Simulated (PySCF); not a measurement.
**FGe₂H₇Si: NMR shifts, electronic excitations and K edges in gas and solvents**

Aim: compute the NMR shifts, electronic excitations and K edges of FGe₂H₇Si (`[F][GeH2][GeH2][SiH3]`), and see what a dielectric continuum does where one was used.

The runs use PySCF 2.14.0, with density-fitted response routines of our own; the level of theory stands in each step. All values are computed, except where a source is named. Atoms count from 0, in the outputs and in this text.

**1. The starting structure**

11 atoms, charge 0, multiplicity 1; geometry from: GFN2-xTB. The atoms were then displaced at random by about 0.01 Å, so the start is not that level's minimum.

Bonds of the start (Å): F0–Ge1 1.79, Ge1–Ge2 2.42, Ge2–Si3 2.31, Ge1–H4 1.52, Ge1–H5 1.53, Ge2–H6 1.52, Ge2–H7 1.53, Si3–H8 1.48, Si3–H9 1.49, Si3–H10 1.44.

**2. Optimising the geometry at PBE0-D3(BJ)/def2-SVP**

What the job is given:

```
{"job": {"xc": "PBE0", "basis": "def2-SVP", "d3": "d3bj", "grid": 1, "shake": 0.01, "kind": "geom"}, "charge": 0, "multiplicity": 1}
F      1.976660    -1.420200    -0.931260
Ge     1.997540    -0.109340     0.291090
Ge    -0.222100     0.850720     0.331250
Si    -1.953500    -0.452080    -0.481430
H      2.510190    -0.936120     1.458340
H      3.202550     0.673370    -0.232270
H     -0.356720     1.313100     1.776950
H     -0.028500     2.205550    -0.348030
H     -2.236030    -1.555120     0.467910
H     -3.190830     0.376610    -0.553300
H     -1.661160    -0.972320    -1.794930
```

Started as:

```console
OMP_NUM_THREADS=1 python probes_run.py task.json out
```

The driver reads the jobs from task.json and runs them one after another.

The program printed:

```text
step   0  E = -4546.14035111  max force = 0.027649
step   1  E = -4546.14917487  max force = 0.010780
step   2  E = -4546.15059983  max force = 0.006619
step   3  E = -4546.15121298  max force = 0.001186
step   4  E = -4546.15132364  max force = 0.001141
step   5  E = -4546.15141056  max force = 0.001194
step   6  E = -4546.15149478  max force = 0.001374
step   7  E = -4546.15161134  max force = 0.001347
step   8  E = -4546.15171313  max force = 0.001103
step   9  E = -4546.15180291  max force = 0.000573
step  10  E = -4546.15182460  max force = 0.000420
step  11  E = -4546.15184014  max force = 0.000346
step  12  E = -4546.15184132  max force = 0.000248
optimisation converged
```

Run time: 4.5 min. Hardware: 1 thread of Intel Xeon at 2.50GHz, shared host; peak memory 0.56 GiB.

Along the way:

| step | energy from step 0 (eV) | largest force component (eV/Å) |
| --- | --- | --- |
| 0 | 0.0000 | 1.4218 |
| 1 | -0.2401 | 0.5543 |
| 2 | -0.2789 | 0.3404 |
| 3 | -0.2956 | 0.0610 |
| 4 | -0.2986 | 0.0587 |
| 5 | -0.3009 | 0.0614 |
| 6 | -0.3032 | 0.0707 |
| 7 | -0.3064 | 0.0693 |
| 8 | -0.3092 | 0.0567 |
| 9 | -0.3116 | 0.0295 |
| 10 | -0.3122 | 0.0216 |
| 11 | -0.3126 | 0.0178 |
| 12 | -0.3127 | 0.0128 |

Close pairs (by a distance rule), those that changed most:

```
   bond  before (Å)  after (Å)  change (Å)
Ge2–Si3       2.314      2.382      +0.068
Si3–H10       1.443      1.491      +0.049
 F0–Ge1       1.792      1.759      -0.033
 Ge1–H4       1.519      1.540      +0.021
 Ge2–H6       1.524      1.540      +0.016
 Ge2–H7       1.528      1.540      +0.012
 Ge1–H5       1.529      1.540      +0.011
 Si3–H8       1.482      1.492      +0.010
```

The next job starts from the end point, and lists it.

| at the end point | value |
| --- | --- |
| point group (found at 0.08 Å tolerance) | C1 |
| rotational constants (GHz, main isotopes) | 3.001, 1.238, 0.908 |
| dipole moment (D) | 1.96 |

**3. NMR shieldings: PBE0/pcSseg-1 in dichloromethane**

What the job is given:

```
{"job": {"kind": "nmr", "xc": "PBE0", "basis": "pcSseg-1", "solvent": "dichloromethane", "pop": true}, "charge": 0, "multiplicity": 1}
F      1.464949    -1.569096    -0.760768
Ge     1.924996    -0.169561     0.200531
Ge    -0.165424     1.037325     0.426650
Si    -1.788633    -0.475145    -0.441388
H      2.490100    -0.739902     1.515203
H      3.026079     0.542135    -0.607189
H     -0.431578     1.384168     1.903438
H     -0.106232     2.345446    -0.384324
H     -1.707253    -1.758712     0.314904
H     -3.163211     0.094592    -0.297161
H     -1.505500    -0.716937    -1.885639
```

With the program's defaults for keys left out, this is: GIAO PBE0/pcSseg-1 NMR shielding, non-relativistic, IEF-PCM dichloromethane.

The program printed:

```text
coarse grid: 43848 points
cycle   1  E = -4546.2608138715  dE = -1.428e+00  |g| = 1.299e+00  |ddm| = 3.121e+00
cycle   2  E = -4546.1074126701  dE =  1.534e-01  |g| = 1.582e+00  |ddm| = 1.492e+00
cycle   3  E = -4546.3744545329  dE = -2.670e-01  |g| = 2.811e-01  |ddm| = 1.081e+00
cycle   4  E = -4546.3853837940  dE = -1.093e-02  |g| = 7.141e-02  |ddm| = 1.911e-01
cycle   5  E = -4546.3858599044  dE = -4.761e-04  |g| = 7.397e-03  |ddm| = 4.530e-02
cycle   6  E = -4546.3858684456  dE = -8.541e-06  |g| = 2.811e-03  |ddm| = 1.037e-02
final grid: 87216 points
cycle   7  E = -4546.3858142685  dE =  1.343e-07  |g| = 3.558e-03  |ddm| = 5.284e-03
cycle   8  E = -4546.3858137116  dE =  5.569e-07  |g| = 4.554e-03  |ddm| = 5.495e-03
cycle   9  E = -4546.3858156316  dE = -1.920e-06  |g| = 1.816e-04  |ddm| = 2.801e-03
cycle  10  E = -4546.3858156388  dE = -7.146e-09  |g| = 4.554e-05  |ddm| = 2.119e-04
cycle  11  E = -4546.3858156391  dE = -3.092e-10  |g| = 2.842e-06  |ddm| = 2.797e-05
converged SCF energy = -4546.3858156391

GIAO shielding tensors (ppm)
atom      isotropic    diamagn.    paramagn.     s11        s22        s33       span
  0 F      452.426     479.091     -26.665    394.826    474.934    487.519     92.693
  1 Ge    1290.561    2754.434   -1463.873   1047.006   1237.429   1587.247    540.242
  2 Ge    1668.237    2759.754   -1091.518   1648.760   1664.869   1691.081     42.321
  3 Si     452.529     879.209    -426.680    447.682    451.180    458.724     11.041
  4 H       25.304      27.279      -1.975     19.008     21.051     35.853     16.845
  5 H       25.234      27.151      -1.917     18.881     20.920     35.901     17.020
  6 H       27.526      29.506      -1.979     21.246     22.006     39.328     18.082
  7 H       27.480      29.538      -2.058     21.164     22.075     39.203     18.039
  8 H       27.513      28.270      -0.757     23.642     25.912     32.984      9.342
  9 H       27.462      27.736      -0.273     23.672     24.816     33.899     10.227
 10 H       27.522      28.245      -0.723     23.679     25.859     33.028      9.349
```

Run time: 47 s. Hardware: 1 thread of Intel Xeon at 2.50GHz, shared host; peak memory 0.92 GiB.

Shifts follow as δ = σ(reference) − σ, with reference shieldings (ppm) from runs at the same level and on the same kind of geometry: 1H TMS 31.24, 29Si TMS 351.8, 19F CFCl3 180.1, 73Ge GeMe4 1329. The references are single molecules in the same continuum, so shifts against H2O, NH3, PH3, H3PO4 or CFCl3 are not on the usual liquid scales and can be off by tens of ppm. Atoms listed in one row are averaged.

```
      atoms                               environment  σ (ppm)  δ (ppm)
     H4, H5   hydrogen on a germanium bonded to F, Ge    25.27     5.97
H8, H9, H10        hydrogen on a silicon bonded to Ge    27.50     3.74
     H6, H7  hydrogen on a germanium bonded to Ge, Si    27.50     3.74
         F0                     fluorine bonded to Ge    452.4   -272.3
        Ge1            germanium bonded to F, Ge, 2 H     1291       39
        Ge2           germanium bonded to Ge, Si, 2 H     1668     -339
        Si3                 silicon bonded to Ge, 3 H    452.5   -100.7
```

Charges from the same density, by scheme (e):

| atoms | Mulliken | IAO | Hirshfeld | ESP fit |
| --- | --- | --- | --- | --- |
| F0 | -0.52 | -0.56 | -0.27 | -0.35 |
| Ge1 | 0.56 | 0.70 | 0.35 | 0.42 |
| Ge2 | -0.33 | 0.06 | 0.15 | 0.01 |
| Si3 | 0.39 | 0.32 | 0.21 | 0.27 |

Mayer bond orders: F0–Ge1 0.73, Ge1–Ge2 0.89, Ge2–Si3 0.87.

**4. Shielding tensors: PBE0/pcSseg-1 in dimethylsulfoxide**

Settings changed since step 3:

```diff
@@ -1,2 +1,2 @@
-{"job": {"kind": "nmr", "xc": "PBE0", "basis": "pcSseg-1", "solvent": "dichloromethane", "pop": true}, "charge": 0, "multiplicity": 1}
+{"job": {"kind": "nmr", "xc": "PBE0", "basis": "pcSseg-1", "solvent": "dimethylsulfoxide", "pop": false}, "charge": 0, "multiplicity": 1}
 F      1.464949    -1.569096    -0.760768
```

Method: GIAO PBE0/pcSseg-1 NMR shielding, non-relativistic, IEF-PCM dimethylsulfoxide.

The program printed:

```text
coarse grid: 43848 points
cycle   1  E = -4546.2621168050  dE = -1.430e+00  |g| = 1.299e+00  |ddm| = 3.121e+00
cycle   2  E = -4546.1144916559  dE =  1.476e-01  |g| = 1.571e+00  |ddm| = 1.479e+00
cycle   3  E = -4546.3756499287  dE = -2.612e-01  |g| = 2.744e-01  |ddm| = 1.065e+00
cycle   4  E = -4546.3860014614  dE = -1.035e-02  |g| = 7.102e-02  |ddm| = 1.864e-01
cycle   5  E = -4546.3864742307  dE = -4.728e-04  |g| = 7.124e-03  |ddm| = 4.486e-02
cycle   6  E = -4546.3864819959  dE = -7.765e-06  |g| = 2.739e-03  |ddm| = 9.935e-03
final grid: 87216 points
cycle   7  E = -4546.3864277273  dE =  1.268e-07  |g| = 3.472e-03  |ddm| = 5.105e-03
cycle   8  E = -4546.3864272058  dE =  5.215e-07  |g| = 4.435e-03  |ddm| = 5.304e-03
cycle   9  E = -4546.3864290014  dE = -1.796e-06  |g| = 1.691e-04  |ddm| = 2.706e-03
cycle  10  E = -4546.3864290076  dE = -6.120e-09  |g| = 3.905e-05  |ddm| = 1.961e-04
cycle  11  E = -4546.3864290078  dE = -2.256e-10  |g| = 3.128e-06  |ddm| = 2.442e-05
converged SCF energy = -4546.3864290078

GIAO shielding tensors (ppm)
atom      isotropic    diamagn.    paramagn.     s11        s22        s33       span
  0 F      453.381     479.266     -25.885    396.019    475.688    488.435     92.416
  1 Ge    1288.698    2754.439   -1465.740   1044.391   1235.716   1585.988    541.596
  2 Ge    1667.553    2759.700   -1092.147   1648.270   1663.781   1690.610     42.340
  3 Si     452.486     879.222    -426.735    447.403    451.159    458.897     11.494
  4 H       25.286      27.256      -1.969     18.992     21.037     35.830     16.839
  5 H       25.216      27.127      -1.911     18.864     20.905     35.879     17.014
  6 H       27.506      29.473      -1.967     21.225     21.982     39.312     18.087
  7 H       27.465      29.511      -2.046     21.149     22.057     39.189     18.041
  8 H       27.528      28.301      -0.773     23.670     25.925     32.990      9.319
  9 H       27.455      27.738      -0.284     23.666     24.805     33.893     10.227
 10 H       27.547      28.287      -0.740     23.718     25.883     33.040      9.322
```

Run time: 41 s. Hardware: 1 thread of Intel Xeon at 2.50GHz, shared host; peak memory 0.92 GiB.

In short: δ F0 -272.8, Ge1 40, Ge2 -338, Si3 -100.7, H4 5.99, H6 3.75 ppm (means over like atoms).

**5. Ultraviolet spectrum: CAM-B3LYP/def2-SVPD**

Settings changed since step 4:

```diff
@@ -1,2 +1,2 @@
-{"job": {"kind": "nmr", "xc": "PBE0", "basis": "pcSseg-1", "solvent": "dimethylsulfoxide", "pop": false}, "charge": 0, "multiplicity": 1}
+{"job": {"kind": "uv", "xc": "CAM-B3LYP", "basis": "def2-SVPD", "dynamic": true, "nstates": 6, "ntriplets": 0}, "charge": 0, "multiplicity": 1}
 F      1.464949    -1.569096    -0.760768
```

With the program's defaults for keys left out, this is: TDDFT CAM-B3LYP/def2-SVPD, vertical, gas phase, core orbitals frozen in the response.

The program printed:

```text
coarse grid: 43848 points
cycle   1  E = -4547.0296833894  dE = -1.359e+00  |g| = 7.611e-01  |ddm| = 3.430e+00
cycle   2  E = -4546.9547733027  dE =  7.491e-02  |g| = 1.067e+00  |ddm| = 1.436e+00
cycle   3  E = -4547.1171359874  dE = -1.624e-01  |g| = 1.115e-01  |ddm| = 7.834e-01
cycle   4  E = -4547.1188033836  dE = -1.667e-03  |g| = 2.901e-02  |ddm| = 1.203e-01
cycle   5  E = -4547.1189380739  dE = -1.347e-04  |g| = 3.411e-03  |ddm| = 3.868e-02
cycle   6  E = -4547.1189418585  dE = -3.785e-06  |g| = 1.098e-03  |ddm| = 9.515e-03
final grid: 87216 points
cycle   7  E = -4547.1188800416  dE = -1.906e-07  |g| = 1.076e-03  |ddm| = 3.003e-03
cycle   8  E = -4547.1188800429  dE = -1.366e-09  |g| = 1.132e-03  |ddm| = 1.803e-03
cycle   9  E = -4547.1188801782  dE = -1.353e-07  |g| = 8.752e-05  |ddm| = 9.003e-04
cycle  10  E = -4547.1188801797  dE = -1.458e-09  |g| = 2.669e-05  |ddm| = 9.540e-05
cycle  11  E = -4547.1188801799  dE = -1.983e-10  |g| = 8.776e-06  |ddm| = 4.521e-05
converged SCF energy = -4547.1188801799

Static polarisability (au): isotropic 96.512, principal 82.026 91.095 116.416

Singlet excitations
state   eV       nm        f      main configurations
  1   6.1149    202.8   0.07661   H->L 0.84
  2   6.8806    180.2   0.00133   H->L+3 0.91
  3   7.0296    176.4   0.25642   H->L+1 0.82
  4   7.1280    173.9   0.04821   H->L+2 0.85
  5   7.2507    171.0   0.21548   H-1->L 0.74
  6   7.4443    166.5   0.01127   H-2->L 0.68, H-3->L 0.18
```

Run time: 74 s. Hardware: 1 thread of Intel Xeon at 2.50GHz, shared host; peak memory 0.82 GiB.

The orbitals next to the gap, with their largest atomic shares:

```
orbital      eV                         atoms
 HOMO−3  -11.19  Si3 20 %, Ge1 16 %, H10 13 %
 HOMO−2  -10.76   Ge1 18 %, Ge2 17 %, H5 11 %
 HOMO−1  -10.11   Ge2 34 %, Si3 18 %, H7 11 %
   HOMO   -9.18  Ge2 32 %, Ge1 23 %, Si3 19 %
   LUMO    0.09  Ge1 34 %, Ge2 20 %, Si3 12 %
 LUMO+1    0.61  Ge2 28 %, Ge1 17 %, Si3 13 %
 LUMO+2    0.78   Ge2 30 %, Ge1 24 %, Si3 9 %
```

With each of the 6 states as a Gaussian band of 0.4 eV half-width at 1/e, the curve within the window shown has maxima at 202 nm (ε 3,200), 174 nm (ε 20,000) L/(mol cm). Beyond the last state computed it falls off for lack of states. The curve at chosen wavelengths:

nm, ε (L/mol/cm) and a bar:
```
      160       2772 ####
      163       6251 #########
      165       9427 ##############
      168      14608 ######################
      170      17535 ##########################
      173      19858 ##############################
      175      19675 ##############################
      178      17096 ##########################
      180      14410 ######################
      183      10092 ###############
      186       6501 #########
      188       4815 #######
      191       3363 #####
      193       2971 ####
      196       2907 ####
      198       3020 ####
      201       3164 ####
      204       3110 ####
      206       2936 ####
      209       2508 ###
      211       2157 ###
      214       1611 ##
      216       1273 #
      219        846 #
      221        621 
      224        373
```

Ground-state properties from the same run:

```csv
property,computed
dipole moment (D),2.13
polarisability (Å³),14.30
HOMO–LUMO gap (eV),9.27
−ε(HOMO) (eV),9.18
C6 with itself (au),2925
```

[end of part 1 of 2]
